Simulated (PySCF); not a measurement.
# C5H9NO2: NMR shifts at several levels of theory, part 2 of 2

PySCF 2.14.0. Atoms count from 0. Earlier steps stand in the parts before.

### Step 7. Shielding tensors: WP04/pcSseg-1

The job: settings as JSON, then the geometry in Å.

```
{"job": {"kind": "nmr", "xc": "WP04", "basis": "pcSseg-1", "pop": false}, "charge": 0, "multiplicity": 1}
O      1.679022     0.979383    -1.359591
N      1.988532     0.312548    -0.397394
O      3.106401    -0.066278    -0.139927
C      0.889372    -0.133007     0.531978
C      0.080135    -1.234439    -0.171436
C     -1.082558    -0.494285    -0.823803
C     -1.454557     0.541977     0.233672
C     -0.106565     1.004741     0.810911
H      1.429510    -0.496315     1.412788
H     -0.294877    -1.918312     0.607322
H      0.694290    -1.834435    -0.859016
H     -0.736009     0.005786    -1.741137
H     -1.914276    -1.161753    -1.093796
H     -2.046953     1.377095    -0.167155
H     -2.060637     0.066137     1.022491
H     -0.158707     1.223437     1.886746
H      0.240532     1.916465     0.305589
```

Method: GIAO WP04/pcSseg-1 NMR shielding, non-relativistic, gas phase.

Standard output:

```text
coarse grid: 14248 points
cycle   1  E = -409.5717389582  dE =  1.337e+00  |g| = 1.447e+00  |ddm| = 3.806e+00
cycle   2  E = -408.6557718414  dE =  9.160e-01  |g| = 2.742e+00  |ddm| = 2.428e+00
cycle   3  E = -409.9276396585  dE = -1.272e+00  |g| = 2.635e-01  |ddm| = 1.726e+00
cycle   4  E = -409.9312208918  dE = -3.581e-03  |g| = 2.483e-01  |ddm| = 3.395e-01
cycle   5  E = -409.9395115543  dE = -8.291e-03  |g| = 1.439e-01  |ddm| = 2.163e-01
cycle   6  E = -409.9434557503  dE = -3.944e-03  |g| = 2.031e-02  |ddm| = 1.004e-01
cycle   7  E = -409.9435413752  dE = -8.562e-05  |g| = 4.434e-03  |ddm| = 1.841e-02
cycle   8  E = -409.9435453919  dE = -4.017e-06  |g| = 7.681e-04  |ddm| = 4.286e-03
final grid: 137800 points
cycle   9  E = -410.0450641527  dE = -5.539e-05  |g| = 1.209e-02  |ddm| = 3.380e-02
cycle  10  E = -410.0449921510  dE =  7.200e-05  |g| = 2.305e-02  |ddm| = 2.232e-02
cycle  11  E = -410.0450924323  dE = -1.003e-04  |g| = 2.713e-03  |ddm| = 1.457e-02
cycle  12  E = -410.0450937877  dE = -1.355e-06  |g| = 8.365e-04  |ddm| = 1.969e-03
cycle  13  E = -410.0450938276  dE = -3.995e-08  |g| = 7.031e-04  |ddm| = 9.135e-04
cycle  14  E = -410.0450939235  dE = -9.593e-08  |g| = 6.285e-05  |ddm| = 4.774e-04
cycle  15  E = -410.0450939242  dE = -7.097e-10  |g| = 2.484e-05  |ddm| = 6.949e-05
converged SCF energy = -410.0450939242

GIAO shielding tensors (ppm)
atom      isotropic    diamagn.    paramagn.     s11        s22        s33       span
  0 O     -334.230     401.397    -735.627   -716.413   -455.519    169.241    885.654
  1 N     -184.044     316.208    -500.251   -293.600   -290.958     32.427    326.027
  2 O     -378.329     398.555    -776.884   -791.638   -460.449    117.099    908.737
  3 C       79.653     252.880    -173.227     50.883     62.669    125.406     74.522
  4 C      130.946     248.742    -117.796    105.832    138.086    148.920     43.088
  5 C      142.319     249.057    -106.738    118.661    152.345    155.951     37.290
  6 C      141.149     249.529    -108.380    115.000    150.053    158.395     43.396
  7 C      136.950     249.295    -112.345    111.934    140.060    158.857     46.923
  8 H       27.085      32.171      -5.086     24.474     26.044     30.737      6.263
  9 H       29.908      31.048      -1.139     25.543     28.285     35.897     10.354
 10 H       29.558      30.207      -0.649     25.779     27.750     35.144      9.365
 11 H       29.510      31.015      -1.505     26.431     26.854     35.244      8.813
 12 H       30.033      29.091       0.942     25.983     27.327     36.788     10.805
 13 H       29.666      29.119       0.547     25.780     27.158     36.061     10.281
 14 H       30.220      30.378      -0.158     26.014     28.181     36.464     10.450
 15 H       29.624      29.829      -0.206     25.074     28.014     35.784     10.711
 16 H       29.281      30.587      -1.306     26.252     27.139     34.453      8.201
```

Wall time 22 s (1 thread of Arm Neoverse V1, shared host); peak memory 1.1 GiB.

In short: δ C3 92.8, C4 38.5, C5 30.7, O2 695.9, H8 4.48, H10 2.14 ppm (means over like atoms).

### Step 8. Shielding tensors: PBE0/pcSseg-1

The job, as its differences from that of step 7:

```diff
@@ -1,2 +1,2 @@
-{"job": {"kind": "nmr", "xc": "WP04", "basis": "pcSseg-1", "pop": false}, "charge": 0, "multiplicity": 1}
+{"job": {"kind": "nmr", "xc": "PBE0", "basis": "pcSseg-1", "pop": false}, "charge": 0, "multiplicity": 1}
 O      1.679022     0.979383    -1.359591
```

Level: GIAO PBE0/pcSseg-1 NMR shielding, non-relativistic, gas phase.

Standard output:

```text
coarse grid: 14248 points
cycle   1  E = -400.2618464531  dE =  1.466e+00  |g| = 1.150e+00  |ddm| = 3.702e+00
cycle   2  E = -399.7749162543  dE =  4.869e-01  |g| = 2.103e+00  |ddm| = 1.789e+00
cycle   3  E = -400.5000587141  dE = -7.251e-01  |g| = 1.092e-01  |ddm| = 1.177e+00
cycle   4  E = -400.5010570716  dE = -9.984e-04  |g| = 9.084e-02  |ddm| = 1.504e-01
cycle   5  E = -400.5026131632  dE = -1.556e-03  |g| = 3.676e-02  |ddm| = 8.000e-02
cycle   6  E = -400.5028415420  dE = -2.284e-04  |g| = 1.126e-02  |ddm| = 3.043e-02
cycle   7  E = -400.5028660870  dE = -2.454e-05  |g| = 1.887e-03  |ddm| = 9.103e-03
cycle   8  E = -400.5028667798  dE = -6.928e-07  |g| = 3.727e-04  |ddm| = 2.067e-03
final grid: 137800 points
cycle   9  E = -400.5714880625  dE = -2.257e-05  |g| = 1.377e-02  |ddm| = 2.956e-02
cycle  10  E = -400.5714232850  dE =  6.478e-05  |g| = 2.347e-02  |ddm| = 2.433e-02
cycle  11  E = -400.5715238461  dE = -1.006e-04  |g| = 2.002e-03  |ddm| = 1.514e-02
cycle  12  E = -400.5715246116  dE = -7.655e-07  |g| = 6.188e-04  |ddm| = 1.621e-03
cycle  13  E = -400.5715246574  dE = -4.578e-08  |g| = 3.718e-04  |ddm| = 6.136e-04
cycle  14  E = -400.5715246836  dE = -2.626e-08  |g| = 4.425e-05  |ddm| = 2.730e-04
cycle  15  E = -400.5715246840  dE = -3.731e-10  |g| = 1.339e-05  |ddm| = 5.021e-05
converged SCF energy = -400.5715246840

GIAO shielding tensors (ppm)
atom      isotropic    diamagn.    paramagn.     s11        s22        s33       span
  0 O     -300.617     398.525    -699.142   -667.509   -423.046    188.706    856.215
  1 N     -167.265     313.051    -480.316   -277.593   -276.072     51.870    329.464
  2 O     -352.982     396.602    -749.585   -755.476   -432.329    128.858    884.333
  3 C       96.440     250.593    -154.153     69.568     78.530    141.221     71.653
  4 C      145.076     245.862    -100.786    120.555    153.369    161.306     40.751
  5 C      156.775     246.656     -89.881    133.472    166.751    170.102     36.630
  6 C      155.556     247.117     -91.562    129.109    164.064    173.494     44.385
  7 C      151.928     246.329     -94.401    127.563    155.228    172.993     45.430
  8 H       26.747      31.758      -5.011     23.806     25.484     30.951      7.145
  9 H       29.605      30.150      -0.545     24.710     27.778     36.327     11.617
 10 H       29.222      29.474      -0.252     25.071     27.195     35.400     10.330
 11 H       29.213      29.532      -0.320     25.703     26.297     35.638      9.935
 12 H       29.690      28.886       0.804     25.121     26.756     37.192     12.071
 13 H       29.282      28.667       0.616     24.893     26.573     36.382     11.489
 14 H       29.906      29.657       0.249     25.096     27.706     36.918     11.822
 15 H       29.273      29.288      -0.016     24.197     27.474     36.148     11.951
 16 H       29.009      29.421      -0.411     25.548     26.610     34.871      9.323
```

Run time: 22 s. Hardware: 1 thread of Arm Neoverse V1, shared host; peak memory 1.1 GiB.

This run: δ C3 88.0, C4 35.9, C5 28.2, O2 687.5, H8 4.52, H10 2.15 ppm (means over like atoms).

### Step 9. Side by side: NMR shifts

Shifts (ppm) of some atoms, chosen among heavy atoms and hydrogens apart, means over like atoms, with basis size and wall time:

| run | C3 | C4 | H10 | H9 | O2 | O0 | N1 | functions | time |
| --- | --- | --- | --- | --- | --- | --- | --- | --- | --- |
| BP86/pcSseg-1 | 89.9 | 38.3 | 2.24 | 1.92 | 668.7 | 615.8 | 409.5 | 181 | 37 s |
| BLYP/pcSseg-1 | 91.3 | 39.0 | 2.22 | 1.91 | 681.5 | 626.1 | 419.2 | 181 | 37 s |
| wB97X-D/pcSseg-1 | 88.6 | 35.5 | 2.11 | 1.79 | 688.4 | 637.2 | 438.6 | 181 | 29 s |
| KT3/pcSseg-1 | 85.1 | 36.8 | 2.22 | 1.89 | 635.1 | 586.0 | 390.9 | 181 | 37 s |
| WP04/pcSseg-1 | 92.8 | 38.5 | 2.14 | 1.80 | 695.9 | 651.8 | 430.9 | 181 | 22 s |
| PBE0/pcSseg-1 | 88.0 | 35.9 | 2.15 | 1.83 | 687.5 | 635.2 | 432.9 | 181 | 22 s |
| measured | 87.0 | 32.6 | – | – | – | – | – | – | – |

Measured: solution, not stated per compound (mostly CDCl3 or CCl4); Pretsch, Buehlmann, Badertscher, Structure Determination of Organic Compounds, 4th ed. (2009).

### Step 10. Results

This closing draws on all 2 parts.

| quantity | value |
| --- | --- |
| point group | C1 |
| rotational constants (main isotopes) | 4.06, 1.55, 1.50 GHz |
| 13C shifts against TMS (BP86/pcSseg-1, means over atoms taken as alike) | 89.9, 38.3, 29.9 ppm |
| 1H shifts against TMS (BP86/pcSseg-1, means over atoms taken as alike) | 4.59, 2.24, 2.06, 1.92, 1.51 ppm |
| 17O shifts against H2O (BP86/pcSseg-1) | 668.7, 615.8 ppm |
| 15N shifts against NH3 (BP86/pcSseg-1) | 409.5 ppm |
| measured, and computed on the same scale | C3 δ 87.0, 89.9; C4 δ 32.6, 38.3; C5 δ 24.8, 29.9 ppm |
| range of the shift of O0 | 586.0 to 651.8 ppm |

In words: Single values in the summary come from the first run of each kind that ended normally (BP86/pcSseg-1), which need not be the best level. Relaxing lowered the energy by 0.161 eV in 6 steps; the close pair that moved most is N1–C3, from 1.453 to 1.507 Å. No frequency check was run at this level, so the end point may be a saddle. The most deshielded hydrogen is H8 (hydrogen on an sp3 CH bonded to N), at 4.59 ppm: its carbon carries N, an electronegative neighbour. 3 measured 13C shifts can be compared: mean absolute error 4.6 ppm, mean signed error +4.6 ppm. Vibration, temperature and solvent are missing from the calculation, and it holds one conformer, so part of the miss against the measured shifts is not the functional's. In ppm, O0 moves most: its shift spreads over 65.7 ppm, from 586.0 (KT3/pcSseg-1) to 651.8 (WP04/pcSseg-1). For the 3 measured 13C shifts, wB97X-D/pcSseg-1 misses least (2.5 ppm, 29 s) and WP04/pcSseg-1 most (5.9 ppm, 22 s); the quickest, PBE0/pcSseg-1, misses by 2.6 ppm in 22 s. One molecule ranks no method: errors cancel, and vibration and temperature are missing from all runs.
